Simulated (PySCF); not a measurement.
**C₃H₁₁PSi₂: a tour of settings**

Aim: see how C₃H₁₁PSi₂ (`C[Si@H]1C[Si@H](P)C1`) answers to the choice of functional, basis, grid and SCF options, and what happens with inputs that are wrong on purpose.

Programs: PySCF 2.14.0, with density-fitted response routines of our own. Each step states its level of theory. These are calculated values for one molecule in the gas phase, unless marked as measured. Atoms are numbered from 0 throughout.

## (1) The molecule as given

17 atoms, charge 0, multiplicity 1; geometry from: GFN2-xTB.

Bonds of the start (Å): C0–Si1 1.89, Si1–C2 1.92, C2–Si3 1.92, Si3–P4 2.24, Si3–C5 1.92, C5–Si1 1.92, C0–H6 1.08, C0–H7 1.09, C0–H8 1.09, Si1–H9 1.47, C2–H10 1.09, C2–H11 1.09, Si3–H12 1.47, P4–H13 1.38, P4–H14 1.38, C5–H15 1.09, C5–H16 1.09.

## (2) Shielding tensors: PBE0/pcSseg-1

What the job is given:

```
{"job": {"kind": "nmr", "xc": "PBE0", "basis": "pcSseg-1"}, "charge": 0, "multiplicity": 1}
C     -2.643550     0.455679     0.839445
Si    -1.076098    -0.581551     0.598305
C     -0.291627    -0.399175    -1.145398
Si     1.293041     0.393646    -0.409514
P      3.063552    -0.965636    -0.637797
C      0.504363     0.225139     1.331770
H     -3.468456     0.052546     0.261358
H     -2.488454     1.483024     0.525293
H     -2.947921     0.470364     1.880801
H     -1.291940    -1.971171     1.018932
H     -0.122356    -1.340021    -1.662004
H     -0.841568     0.240377    -1.829458
H      1.536627     1.784425    -0.832123
H      3.939269    -0.118138     0.016239
H      3.428522    -0.472330    -1.877339
H      1.059005    -0.412862     2.014276
H      0.340593     1.167715     1.845689
```

With the program's defaults for keys left out, this is: GIAO PBE0/pcSseg-1 NMR shielding, non-relativistic, gas phase.

Started as:

```sh
OMP_NUM_THREADS=1 python probes_run.py task.json out
```

This one command runs all jobs of the session in turn.

Standard output:

```text
coarse grid: 14952 points
cycle   1  E = -1040.6082491851  dE =  3.173e-01  |g| = 5.614e-01  |ddm| = 3.690e+00
cycle   2  E = -1040.5636358532  dE =  4.461e-02  |g| = 6.796e-01  |ddm| = 1.210e+00
cycle   3  E = -1040.6889632399  dE = -1.253e-01  |g| = 5.477e-02  |ddm| = 7.872e-01
cycle   4  E = -1040.6897129036  dE = -7.497e-04  |g| = 2.391e-02  |ddm| = 1.025e-01
cycle   5  E = -1040.6898595873  dE = -1.467e-04  |g| = 4.204e-03  |ddm| = 2.828e-02
cycle   6  E = -1040.6898640916  dE = -4.504e-06  |g| = 1.467e-03  |ddm| = 6.774e-03
final grid: 128496 points
cycle   7  E = -1040.7249541220  dE = -2.298e-05  |g| = 8.046e-03  |ddm| = 2.552e-02
cycle   8  E = -1040.7249452331  dE =  8.889e-06  |g| = 9.842e-03  |ddm| = 1.831e-02
cycle   9  E = -1040.7249710397  dE = -2.581e-05  |g| = 5.407e-04  |ddm| = 1.042e-02
cycle  10  E = -1040.7249711000  dE = -6.024e-08  |g| = 2.172e-04  |ddm| = 8.598e-04
cycle  11  E = -1040.7249711122  dE = -1.219e-08  |g| = 3.749e-05  |ddm| = 2.307e-04
cycle  12  E = -1040.7249711125  dE = -3.354e-10  |g| = 8.751e-06  |ddm| = 5.808e-05
converged SCF energy = -1040.7249711125

GIAO shielding tensors (ppm)
atom      isotropic    diamagn.    paramagn.     s11        s22        s33       span
  0 C      186.620     253.021     -66.401    179.615    187.286    192.959     13.345
  1 Si     356.274     881.231    -524.957    317.256    368.951    382.616     65.360
  2 C      184.424     258.640     -74.216    168.179    187.955    197.139     28.959
  3 Si     362.095     881.386    -519.291    333.774    369.610    382.902     49.127
  4 P      613.206     967.414    -354.208    544.189    615.371    680.059    135.869
  5 C      184.731     258.892     -74.161    167.686    188.843    197.664     29.978
  6 H       31.403      29.341       2.063     26.982     28.249     38.978     11.996
  7 H       31.315      32.107      -0.791     26.943     30.075     36.929      9.986
  8 H       31.401      29.131       2.270     26.988     28.239     38.977     11.988
  9 H       26.492      30.055      -3.564     23.325     24.969     31.182      7.857
 10 H       31.173      32.286      -1.113     26.696     29.364     37.460     10.764
 11 H       31.205      32.907      -1.702     26.998     28.727     37.888     10.890
 12 H       26.014      30.589      -4.575     22.510     24.822     30.710      8.200
 13 H       30.549      29.482       1.067     25.157     27.436     39.055     13.898
 14 H       30.477      29.494       0.984     25.109     27.217     39.105     13.996
 15 H       31.207      32.215      -1.008     26.709     29.441     37.470     10.761
 16 H       31.199      32.755      -1.556     26.973     28.733     37.892     10.920
```

Run time: 36 s. Hardware: 1 thread of Arm Neoverse N1, shared host; peak memory 0.82 GiB.

The references, computed at this level on geometries of the same kind, shield at (ppm): 1H TMS 31.72, 13C TMS 186.9, 29Si TMS 349.2, 31P H3PO4 318.4. Their shielding less the atom's gives the shift. The references are single molecules in the gas phase, so shifts against H2O, NH3, PH3, H3PO4 or CFCl3 are not on the usual liquid scales and can be off by tens of ppm. Atoms listed in one row are averaged.

| atoms | environment | σ (ppm) | δ (ppm) | δ scaled to CDCl3 |
| --- | --- | --- | --- | --- |
| C2, C5 | sp3 CH2 bonded to 2 Si | 184.6 | 2.3 | 0.4 |
| C0 | methyl carbon bonded to Si | 186.6 | 0.3 | -1.6 |
| H12 | hydrogen on a silicon bonded to 2 C, P, in a 4-membered ring | 26.01 | 5.70 | – |
| H9 | hydrogen on a silicon bonded to 3 C, in a 4-membered ring | 26.49 | 5.23 | – |
| H13, H14 | hydrogen on a phosphorus bonded to Si | 30.51 | 1.20 | – |
| H10, H15 | hydrogen on an sp3 CH2 bonded to 2 Si | 31.19 | 0.53 | 0.60 |
| H11, H16 | hydrogen on an sp3 CH2 bonded to 2 Si | 31.20 | 0.52 | 0.59 |
| H6, H7, H8 | hydrogen on a methyl carbon bonded to Si | 31.37 | 0.34 | 0.43 |
| Si1 | silicon bonded to 3 C, H, in a 4-membered ring | 356.3 | -7.1 | – |
| Si3 | silicon bonded to 2 C, P, H, in a 4-membered ring | 362.1 | -12.9 | – |
| P4 | phosphorus bonded to Si, 2 H | 613.2 | -294.8 | – |

The scaled column applies a straight-line fit of computed shieldings to shifts measured in CDCl3 (root-mean-square error 0.16 ppm for H, 1.9 ppm for C).

The run also stored atomic charges by several schemes (e):

| atoms | Mulliken | IAO | Hirshfeld | ESP fit |
| --- | --- | --- | --- | --- |
| C0 | -0.62 | -0.72 | -0.21 | -0.66 |
| Si1 | 0.83 | 0.93 | 0.38 | 0.78 |
| C2, C5 | -0.82 | -0.84 | -0.26 | -0.68 |
| Si3 | 0.59 | 0.73 | 0.31 | 0.66 |
| P4 | -0.21 | -0.11 | -0.02 | -0.37 |

Mayer bond orders: C0–Si1 0.98, Si1–C2 0.90, C2–Si3 0.92, Si3–P4 1.06, Si3–C5 0.92, C5–Si1 0.90.

Ring of atoms Si1, C2, Si3, C5: NICS(0) 0.6, NICS(1) -0.7, NICS(1)zz 5.6 ppm (means of both faces). The ring holds saturated atoms, so no π current runs round it: these values come from its σ bonds, any local π bonds and neighbouring rings, and say nothing of aromaticity.

## (3) Ultraviolet spectrum: PBE0/def2-SVPD

Settings changed since step 2:

```diff
@@ -1,2 +1,2 @@
-{"job": {"kind": "nmr", "xc": "PBE0", "basis": "pcSseg-1"}, "charge": 0, "multiplicity": 1}
+{"job": {"kind": "uv", "xc": "PBE0", "basis": "def2-SVPD", "nstates": 6, "ntriplets": 2}, "charge": 0, "multiplicity": 1}
 C     -2.643550     0.455679     0.839445
```

Level: TDDFT PBE0/def2-SVPD, vertical, gas phase, core orbitals frozen in the response.

Standard output:

```text
coarse grid: 14952 points
cycle   1  E = -1040.2106622195  dE =  2.798e-01  |g| = 5.356e-01  |ddm| = 4.968e+00
cycle   2  E = -1040.1663342503  dE =  4.433e-02  |g| = 6.542e-01  |ddm| = 1.447e+00
cycle   3  E = -1040.2868993206  dE = -1.206e-01  |g| = 5.707e-02  |ddm| = 8.399e-01
cycle   4  E = -1040.2877877608  dE = -8.884e-04  |g| = 2.371e-02  |ddm| = 1.302e-01
cycle   5  E = -1040.2879449792  dE = -1.572e-04  |g| = 4.657e-03  |ddm| = 3.370e-02
cycle   6  E = -1040.2879515581  dE = -6.579e-06  |g| = 1.062e-03  |ddm| = 9.091e-03
final grid: 128496 points
cycle   7  E = -1040.4139603187  dE = -2.129e-05  |g| = 7.559e-03  |ddm| = 7.712e-02
cycle   8  E = -1040.4139513361  dE =  8.983e-06  |g| = 9.443e-03  |ddm| = 1.964e-02
cycle   9  E = -1040.4139761150  dE = -2.478e-05  |g| = 5.135e-04  |ddm| = 1.100e-02
cycle  10  E = -1040.4139761912  dE = -7.618e-08  |g| = 1.449e-04  |ddm| = 1.023e-03
cycle  11  E = -1040.4139761967  dE = -5.474e-09  |g| = 3.896e-05  |ddm| = 2.332e-04
cycle  12  E = -1040.4139761971  dE = -4.832e-10  |g| = 6.873e-06  |ddm| = 8.174e-05
converged SCF energy = -1040.4139761971

Static polarisability (au): isotropic 115.322, principal 98.519 100.967 146.481

Singlet excitations
state   eV       nm        f      main configurations
  1   6.1110    202.9   0.00001   H->L 0.90
  2   6.3717    194.6   0.00304   H-1->L 0.91
  3   6.6477    186.5   0.00614   H->L+2 0.59, H->L+1 0.30
  4   6.6962    185.2   0.01145   H-1->L+1 0.52, H->L+1 0.27, H-1->L+2 0.12
  5   6.8484    181.0   0.01088   H-1->L+2 0.66, H-1->L+1 0.19
  6   6.8717    180.4   0.15137   H->L+1 0.33, H->L+2 0.29, H-1->L+1 0.22

Triplet excitations (Tamm-Dancoff, eV): 5.5767 5.7285
```

Wall time 52 s (1 thread of Arm Neoverse N1, shared host); peak memory 0.9 GiB.

The orbitals next to the gap, with their largest atomic shares:

| orbital | eV | atoms |
| --- | --- | --- |
| HOMO−3 | -8.30 | C5 26 %, C2 26 %, Si3 24 % |
| HOMO−2 | -8.21 | C5 28 %, C2 28 %, Si1 21 % |
| HOMO−1 | -7.58 | P4 21 %, C2 14 %, Si3 14 % |
| HOMO | -7.33 | P4 52 %, Si3 16 %, C5 6 % |
| LUMO | 0.08 | Si3 19 %, Si1 13 %, P4 11 % |
| LUMO+1 | 0.31 | P4 25 %, Si3 22 %, H12 8 % |
| LUMO+2 | 0.50 | Si3 18 %, Si1 12 %, P4 10 % |

With each of the 6 states as a Gaussian band of 0.4 eV half-width at 1/e, the curve within the window shown has maxima at 181 nm (ε 7,200) L/(mol cm). Beyond the last state computed it falls off for lack of states. The curve at chosen wavelengths:

```csv
nm,ε (L/mol/cm)
173,3881
175,5115
177,6188
179,6913
181,7173
183,6950
185,6321
188,4922
190,3906
192,2961
194,2155
196,1513
198,1030
200,684
202,445
204,285
206,180
208,113
210,70
213,34
215,21
217,12
219,7
221,4
223,3
225,1
```

Further results of this job:

| property | computed |
| --- | --- |
| dipole moment (D) | 1.21 |
| polarisability (Å³) | 17.09 |
| HOMO–LUMO gap (eV) | 7.41 |
| −ε(HOMO) (eV) | 7.33 |

[end of part 1 of 2]
